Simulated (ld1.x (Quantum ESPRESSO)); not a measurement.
# Praseodymium: generating and testing an ultrasoft potential

Aim: build the potential from the settings below, then test how well it stands in for the atom: other configurations, scattering, ghost states and the plane-wave cutoff that it needs.

Method: ld1.x (Quantum ESPRESSO) 7.5, PBE, scalar-relativistic.

## (1) Starting point

Typed settings, in words:

```json
{"element": "praseodymium (Pr, Z = 59)", "type": "ultrasoft", "frozen core": "[Kr] 4d10", "valence charge": "13", "reference configuration": "4f3 5s2 5p6 5d0 6s2 6p0", "partial waves": "5s (bound): rcut 1.95, rcutus 2.15 bohr; 6s (bound): rcut 1.95, rcutus 2.15 bohr; 5p (bound): rcut 2.30, rcutus 2.55 bohr; 6p (bound, empty): rcut 2.30, rcutus 2.55 bohr; 5d (bound, empty): rcut 2.80, rcutus 3.30 bohr; 5d channel at 2.5 Ry: rcut 2.80, rcutus 3.30 bohr; 4f (bound): rcut 1.50, rcutus 2.05 bohr; 4f channel at 0.55 Ry: rcut 1.50, rcutus 2.05 bohr", "local potential": "all-electron potential smoothed inside 1.55 bohr (lloc = -1)", "core correction": "a·sin(br)/r model core, default radius (core density twice the valence density)", "augmentation charge": "PSQ, radius 1.70 bohr"}
```

## (2) Generating the potential

Contents of Pr.in:

```
 &input
   title='Pr', zed=59., rel=1, dft='PBE', iswitch=3,
   config='[Xe] 4f3 5d0 6s2 6p0',
   nld=4, rlderiv=3.60, eminld=-5.0, emaxld=5.0, deld=0.02
 /
 &inputp
   pseudotype=3, tm=.true., lloc=-1, rcloc=1.55,
   nlcc=.true.,
   which_augfun='PSQ', rmatch_augfun=1.70,
   file_pseudopw='Pr.UPF', file_wfcaegen='ae.wfc', file_wfcncgen='nc.wfc', file_beta='beta', file_chi='chi', file_wfcusgen='us.wfc'
 /
8
5S  1  0   2.00   0.00  1.95  2.15  0.0
6S  2  0   2.00   0.00  1.95  2.15  0.0
5P  2  1   6.00   0.00  2.30  2.55  0.0
6P  3  1   0.00   0.00  2.30  2.55  0.0
5D  3  2   0.00   0.00  2.80  3.30  0.0
5D  3  2   0.00   2.50  2.80  3.30  0.0
4F  4  3   3.00   0.00  1.50  2.05  0.0
4F  4  3   0.00   0.55  1.50  2.05  0.0
 &test
   configts(1)='4f3 5s2 5p6 5d0 6s2 6p0'
 /
```

The run is started by

```bash
$ ld1.x < Pr.in > Pr.out
```

What the program wrote to Pr.out (without the banner and most projector matrices):

```text
     Program LD1 v.7.5
     --------------------------- All-electron run ----------------------------

     Pr
     scalar relativistic calculation

     atomic number is 59.00
     dft =PBE   lsd =0 sic =0 latt =0  beta=0.20 tr2=1.0E-14
     Exchange-correlation= PBE
                           (   1   4   3   4   0   0   0)
     mesh =1255 r(mesh) =  99.23220 a.u. xmin = -7.00 dx = 0.01250
     1 Ry =  13.60569312 eV, c = 137.03599908

     n l     nl                  e(Ry)          e(Ha)          e(eV)
     1 0     1S 1( 2.00)     -3073.5350     -1536.7675    -41817.5742
     2 0     2S 1( 2.00)      -494.4535      -247.2267     -6727.3822
     2 1     2P 1( 6.00)      -442.4011      -221.2006     -6019.1736
     3 0     3S 1( 2.00)      -106.6744       -53.3372     -1451.3792
     3 1     3P 1( 6.00)       -90.1906       -45.0953     -1227.1060
     4 0     4S 1( 2.00)       -21.2035       -10.6018      -288.4886
     4 1     4P 1( 6.00)       -15.8194        -7.9097      -215.2338
     3 2     3D 1(10.00)       -67.0594       -33.5297      -912.3895
     5 0     5S 1( 2.00)        -2.8684        -1.4342       -39.0260
     5 1     5P 1( 6.00)        -1.5782        -0.7891       -21.4720
     4 2     4D 1(10.00)        -8.1219        -4.0610      -110.5042
     4 3     4F 1( 3.00)        -0.0919        -0.0459        -1.2501
     5 2     5D 1( 0.00)        -0.1487        -0.0743        -2.0230
     6 0     6S 1( 2.00)        -0.2544        -0.1272        -3.4616
     6 1     6P 1( 0.00)        -0.0915        -0.0457        -1.2446

     final scf error:  9.3E-15 reached in  35 iterations

     Etot =  -18474.668431 Ry,   -9237.334216 Ha, -251360.669225 eV

     Ekin =   19622.613744 Ry,    9811.306872 Ha,  266979.260866 eV
     Encl =  -44822.601616 Ry,  -22411.300808 Ha, -609842.562557 eV
     Eh   =    7156.830563 Ry,    3578.415282 Ha,   97373.640376 eV
     Exc  =    -431.511122 Ry,    -215.755561 Ha,   -5871.007909 eV

     normalization and overlap integrals

     s(1S/1S) =  1.000000  <r> =   0.0241  <r2> =    0.0008  r(max) =   0.0153
     s(2S/2S) =  1.000000  <r> =   0.1031  <r2> =    0.0125  r(max) =   0.0872
     s(2P/2P) =  1.000000  <r> =   0.0905  <r2> =    0.0100  r(max) =   0.0705
     s(3S/3S) =  1.000000  <r> =   0.2723  <r2> =    0.0847  r(max) =   0.2491
     s(3P/3P) =  1.000000  <r> =   0.2704  <r2> =    0.0848  r(max) =   0.2429
     s(4S/4S) =  1.000000  <r> =   0.6225  <r2> =    0.4371  r(max) =   0.5755
     s(4P/4P) =  1.000000  <r> =   0.6594  <r2> =    0.4944  r(max) =   0.6050
     s(3D/3D) =  1.000000  <r> =   0.2475  <r2> =    0.0722  r(max) =   0.2014
     s(5S/5S) =  1.000000  <r> =   1.5077  <r2> =    2.5567  r(max) =   1.3464
     s(5P/5P) =  1.000000  <r> =   1.7670  <r2> =    3.5489  r(max) =   1.5257
     s(4D/4D) =  1.000000  <r> =   0.7272  <r2> =    0.6138  r(max) =   0.6360
     s(4F/4F) =  1.000001  <r> =   1.2101  <r2> =    2.1622  r(max) =   0.6942
     s(5D/5D) =  1.000000  <r> =   3.3279  <r2> =   13.7383  r(max) =   2.2761
     s(6S/6S) =  1.000000  <r> =   4.4989  <r2> =   22.9516  r(max) =   3.8476
     s(6P/6P) =  1.000000  <r> =   6.1811  <r2> =   43.8095  r(max) =   5.1293

     ------------------------ End of All-electron run ------------------------

     --------------------- Generating US pseudopotential ---------------------

      Generating local potential from pseudized AE potential:
      Matching radius rcloc =   1.5500

      Local pseudo, rcloc= 1.564 Estimated cut-off energy=    10.12 Ry

      Computing core charge for nlcc:

       r > 1.04 : true rho core
       r < 1.04 : rho core = a sin(br)/r    a=  19.92  b=   2.60

      Integrated core pseudo-charge :  10.18
      Wfc-us  5S rcutus= 2.165  Estimated cut-off energy=    11.42 Ry
      Wfc-us  6S rcutus= 2.165  Estimated cut-off energy=    22.05 Ry
      Wfc-us  5P rcutus= 2.579  Estimated cut-off energy=    12.67 Ry
      Wfc-us  6P rcutus= 2.579  Estimated cut-off energy=    22.71 Ry
      Wfc-us  5D rcutus= 3.312  Estimated cut-off energy=    10.40 Ry
      Wfc-us  5D rcutus= 3.312  Estimated cut-off energy=    10.45 Ry
      Wfc-us  4F rcutus= 2.059  Estimated cut-off energy=    37.52 Ry
      Wfc-us  4F rcutus= 2.059  Estimated cut-off energy=    61.62 Ry

     Q pseudized with Bessel functions
     Expected ecutrho=     203.4981 due to l1=  3   l2=  3

     ------------------- End of pseudopotential generation -------------------

     [... the all-electron block is printed once more ...]


     Computing logarithmic derivative in   3.59208
     Computing logarithmic derivative in   3.59208
     Computing the partial wave expansion
     R is outside the sphere for l=    0 j= 0.00
     R is outside the sphere for l=    0 j= 0.00
     R is outside the sphere for l=    1 j= 0.00
     R is outside the sphere for l=    1 j= 0.00
     R is outside the sphere for l=    2 j= 0.00
     R is outside the sphere for l=    2 j= 0.00
     R is outside the sphere for l=    3 j= 0.00
     R is outside the sphere for l=    3 j= 0.00

     ---------------------- Testing the pseudopotential ----------------------

     Pr
     scalar relativistic calculation

     atomic number is 59.00   valence charge is 13.00
     dft =PBE   lsd =0 sic =0 latt =0  beta=0.20 tr2=1.0E-14
     mesh =1255 r(mesh) =  99.23220 xmin = -7.00 dx = 0.01250

     n l     nl             e AE (Ry)        e PS (Ry)    De AE-PS (Ry)
     4 3     4F   1( 3.00)       -0.09188       -0.09190        0.00002
     1 0     5S   1( 2.00)       -2.86836       -2.86830       -0.00006
     2 1     5P   1( 6.00)       -1.57816       -1.57811       -0.00006
     3 2     5D   1( 0.00)       -0.14869       -0.14867       -0.00002
     2 0     6S   1( 2.00)       -0.25442       -0.25441       -0.00001
     3 1     6P   1( 0.00)       -0.09148       -0.09148       -0.00000

     eps = 7.8E-15  iter =  8

     Etot =  -18474.668431 Ry,   -9237.334216 Ha, -251360.669225 eV
     Etotps =  -113.317514 Ry,     -56.658757 Ha,   -1541.763322 eV

     Ekin =      24.048123 Ry,      12.024061 Ha,     327.191375 eV
     Encl =    -213.160533 Ry,    -106.580267 Ha,   -2900.196803 eV
     Ehrt =      80.303240 Ry,      40.151620 Ha,    1092.581242 eV
     Ecxc =     -34.773877 Ry,     -17.386938 Ha,    -473.122698 eV
     (Ecc =     -19.531472 Ry,      -9.765736 Ha,    -265.739212 eV)
     Epseu=      30.265534 Ry,      15.132767 Ha,     411.783562 eV

     ---------------------- End of pseudopotential test ----------------------
```

It took 4.7 s on 1 thread, shared host. This counts the later configuration tests of the new file too.

Partial waves on a coarse radial grid (AE all-electron, PS pseudo):

```
r (bohr)    6p AE    6p PS
   0.165  -0.0628  -0.0153
   0.330   0.0188  -0.0579
   0.495   0.1056  -0.1185
   0.660   0.0637  -0.1843
   0.825  -0.0290  -0.2418
   0.990  -0.1121  -0.2800
   1.155  -0.1640  -0.2926
   1.320  -0.1834  -0.2787
   1.485  -0.1758  -0.2423
   1.650  -0.1487  -0.1905
   1.815  -0.1088  -0.1312
   1.980  -0.0615  -0.0709
   2.145  -0.0108  -0.0134
   2.310   0.0404   0.0401
   2.475   0.0902   0.0902
   2.640   0.1376   0.1376
   2.805   0.1818   0.1818
   2.970   0.2225   0.2225
   3.135   0.2596   0.2596
   3.300   0.2930   0.2930
   3.465   0.3229   0.3229
   3.630   0.3492   0.3492
   3.795   0.3722   0.3722
   3.960   0.3919   0.3919
   4.125   0.4083   0.4083
   4.290   0.4217   0.4217
```

## (3) Transferability test

Contents of Pr.test.in:

```
 &input
   title='Pr', zed=59., rel=1, dft='PBE', iswitch=2,
   config='[Xe] 4f3 5d0 6s2 6p0'
 /
 &test
   file_pseudo='Pr.UPF', nconf=8,
   configts(1)='4f3 5s2 5p6 5d0 6s2 6p0',
   configts(2)='4f3 5s2 5p6 5d0 6s1 6p0',
   configts(3)='4f3 5s2 5p6 5d0 6s0 6p0',
   configts(4)='4f2 5s2 5p6 5d0 6s0 6p0',
   configts(5)='4f1 5s2 5p6 5d0 6s0 6p0',
   configts(6)='4f3 5s2 5p6 5d0 6s1.5 6p0',
   configts(7)='4f4 5s2 5p6 5d0 6s0 6p0',
   configts(8)='4f3 5s2 5p6 5d0.5 6s1.5 6p0'
 /
```

The run is started by

```bash
$ ld1.x < Pr.test.in > Pr.test.out
```

Pr.test.out, the pseudopotential blocks:

```text
     ---------------------- Testing the pseudopotential ----------------------

     Pr
     scalar relativistic calculation

     atomic number is 59.00   valence charge is 13.00
     dft =PBE   lsd =0 sic =0 latt =0  beta=0.20 tr2=1.0E-14
     mesh =1255 r(mesh) =  99.23220 xmin = -7.00 dx = 0.01250

     n l     nl             e AE (Ry)        e PS (Ry)    De AE-PS (Ry)
     4 3     4F   1( 3.00)       -0.09188       -0.09190        0.00002
     1 0     5S   1( 2.00)       -2.86836       -2.86830       -0.00006
     2 1     5P   1( 6.00)       -1.57816       -1.57811       -0.00006
     3 2     5D   1( 0.00)       -0.14869       -0.14867       -0.00002
     2 0     6S   1( 2.00)       -0.25442       -0.25441       -0.00001
     3 1     6P   1( 0.00)       -0.09148       -0.09148       -0.00000

     eps = 7.8E-15  iter =  8

     Etot =  -18474.668431 Ry,   -9237.334216 Ha, -251360.669225 eV
     Etotps =  -113.317514 Ry,     -56.658757 Ha,   -1541.763322 eV

     Ekin =      24.048123 Ry,      12.024061 Ha,     327.191375 eV
     Encl =    -213.160533 Ry,    -106.580267 Ha,   -2900.196803 eV
     Ehrt =      80.303240 Ry,      40.151620 Ha,    1092.581242 eV
     Ecxc =     -34.773877 Ry,     -17.386938 Ha,    -473.122698 eV
     (Ecc =     -19.531472 Ry,      -9.765736 Ha,    -265.739212 eV)
     Epseu=      30.265534 Ry,      15.132767 Ha,     411.783562 eV

     ---------------------- End of pseudopotential test ----------------------

     ---------------------- Testing the pseudopotential ----------------------

     Pr
     [...]
     n l     nl             e AE (Ry)        e PS (Ry)    De AE-PS (Ry)
     4 3     4F   1( 3.00)       -0.51664       -0.51616       -0.00048
     1 0     5S   1( 2.00)       -3.29890       -3.29943        0.00052
     2 1     5P   1( 6.00)       -2.00786       -2.00830        0.00044
     3 2     5D   1( 0.00)       -0.53977       -0.53962       -0.00015
     2 0     6S   1( 1.00)       -0.59394       -0.59412        0.00018
     3 1     6P   1( 0.00)       -0.38207       -0.38192       -0.00015

     eps = 7.4E-15  iter = 11

     Etot =  -18474.247966 Ry,   -9237.123983 Ha, -251354.948499 eV
     Etotps =  -112.896858 Ry,     -56.448429 Ha,   -1536.040011 eV
     dEtot_ae =       0.420466 Ry
     dEtot_ps =       0.420656 Ry,   Delta E=      -0.000190 Ry

     [...]
     ---------------------- End of pseudopotential test ----------------------

     ---------------------- Testing the pseudopotential ----------------------

     Pr
     [...]
     n l     nl             e AE (Ry)        e PS (Ry)    De AE-PS (Ry)
     4 3     4F   1( 3.00)       -1.01718       -1.01452       -0.00266
     1 0     5S   1( 2.00)       -3.80489       -3.80906        0.00416
     2 1     5P   1( 6.00)       -2.50940       -2.51311        0.00371
     3 2     5D   1( 0.00)       -0.99255       -0.99375        0.00120
     2 0     6S   1( 0.00)       -0.96939       -0.97209        0.00270
     3 1     6P   1( 0.00)       -0.69991       -0.70037        0.00046

     eps = 6.3E-15  iter = 11

     Etot =  -18473.466989 Ry,   -9236.733495 Ha, -251344.322773 eV
     Etotps =  -112.114684 Ry,     -56.057342 Ha,   -1525.397985 eV
     dEtot_ae =       1.201442 Ry
     dEtot_ps =       1.202830 Ry,   Delta E=      -0.001388 Ry

     [...]
     ---------------------- End of pseudopotential test ----------------------
```

5 tests gave no usable energy difference (4f2 5s2 5p6 5d0 6s0 6p0; 4f1 5s2 5p6 5d0 6s0 6p0; 4f3 5s2 5p6 5d0 6s1.5 6p0; 4f4 5s2 5p6 5d0 6s0 6p0; others); the test run stopped with "negative rho".

Energies count from the reference configuration 4f3 5s2 5p6 5d0 6s2 6p0; the error is all-electron less pseudo.

```csv
valence configuration,charge,ΔE all-electron (eV),error AE − PS (meV)
4f3 5s2 5p6 5d0 6s1 6p0,+1,5.721,-2.6
4f3 5s2 5p6 5d0 6s0 6p0,+2,16.346,-19
```

## (4) Does it scatter like the atom?

Taken from the files of the generation run. The phase is arctan(r·u′/u) with u = r·R, unwrapped, with energies in Ry. A pole is an energy at which the radial function vanishes at the test radius. The pseudo phase is shifted by a multiple of π to meet the all-electron one at the reference energy. Levels narrower than the energy grid can be missing from the poles. Left out: p, where the overlap operator is not positive , so their phases aren't trusted. The last column is the largest difference on the grid between −1 and +1 Ry.

| channel | radius (bohr) | reference (Ry) | poles AE | poles PS | window around the reference with phases within 0.05 rad (Ry) | largest difference near zero (rad) |
| --- | --- | --- | --- | --- | --- | --- |
| s | 3.59 | -0.25 | -2.85, 1.30 | -2.85, 0.76, 1.32 | below 0.7 | 3.137 |
| d | 3.59 | -0.15 | 0.29, 3.86 | 0.29, 3.75 | below 4.5 | 0.007 |
| f | 3.59 | -0.09 | -0.06, 2.35 | -0.06, 2.34 | below 3.7 | 0.000 |

Phases (rad) along the scan:

```
E (Ry)    s AE     s PS    d AE    d PS
 -5.00   1.437    1.437   1.445   1.444
 -4.48   1.427    1.427   1.437   1.437
 -3.96   1.415    1.415   1.429   1.428
 -3.44   1.397    1.397   1.417   1.417
 -2.92   1.240    1.241   1.403   1.403
 -2.40  -1.764   -1.764   1.385   1.384
 -1.88  -1.806   -1.806   1.357   1.356
 -1.36  -1.870   -1.871   1.311   1.310
 -0.84  -2.014   -2.014   1.206   1.205
 -0.32  -2.614   -2.614   0.507   0.504
  0.20  -4.222   -4.223  -1.513  -1.515
  0.72  -4.582   -4.602  -1.740  -1.745
  1.24  -4.702   -7.841  -1.968  -1.979
  1.76  -4.777   -7.916  -2.975  -3.014
  2.28  -4.850   -7.990  -4.318  -4.319
  2.80  -4.965   -8.106  -4.560  -4.561
  3.32  -5.309   -8.463  -4.654  -4.658
  3.84  -6.971  -10.175  -4.710  -4.723
  4.36  -7.573  -10.733  -4.757  -4.795
  4.88  -7.713  -10.866  -4.807  -4.968
```

## (5) Plane-wave convergence, by spherical Bessel functions

A separate test, outside the generator: the pseudo-atom's Hamiltonian at the reference potential is diagonalised in spherical Bessel functions j_l(qr) that vanish at 20 bohr, with q² up to the cutoff.

No cutoffs are read. The overlap operator is not positive in p (lowest eigenvalue -0.057), so the test is not defined there. The ghost test is not conclusive.

## (6) Outcome

| quantity | value |
| --- | --- |
| cutoffs | not determined |
| bound ghosts | not determined |
| largest test error (AE − PS) | -19 meV, for 4f3 5s2 5p6 5d0 6s0 6p0 (5 tests unsolved) |
| largest phase difference near zero energy, channels read | 3.137 rad |
| lowest eigenvalue of the overlap (Bessel basis) | -0.057 (p) |
| density cutoff estimated by the generator | 203 Ry |

What this shows: The overlap operator is not positive definite in p, so a plane-wave run would break down once the basis is large enough. By total energies transferability is good where solved: the largest error is 19 meV on 16.3 eV, for 4f3 5s2 5p6 5d0 6s0 6p0. The test run broke off, so later configurations gave nothing; the verdict rests on few tests. No cutoffs are read. Ghosts could not be judged. Of the channels read, s scatters worst near zero energy, by up to 3.14 rad. A step near π is an extra or missing state, not a misfit of shape. The pseudo curves have a pole with no partner nearby in the atom's: s at 0.76 Ry. At positive energy that is a spurious or a displaced resonance. All of this concerns the isolated atom, not yet a solid.
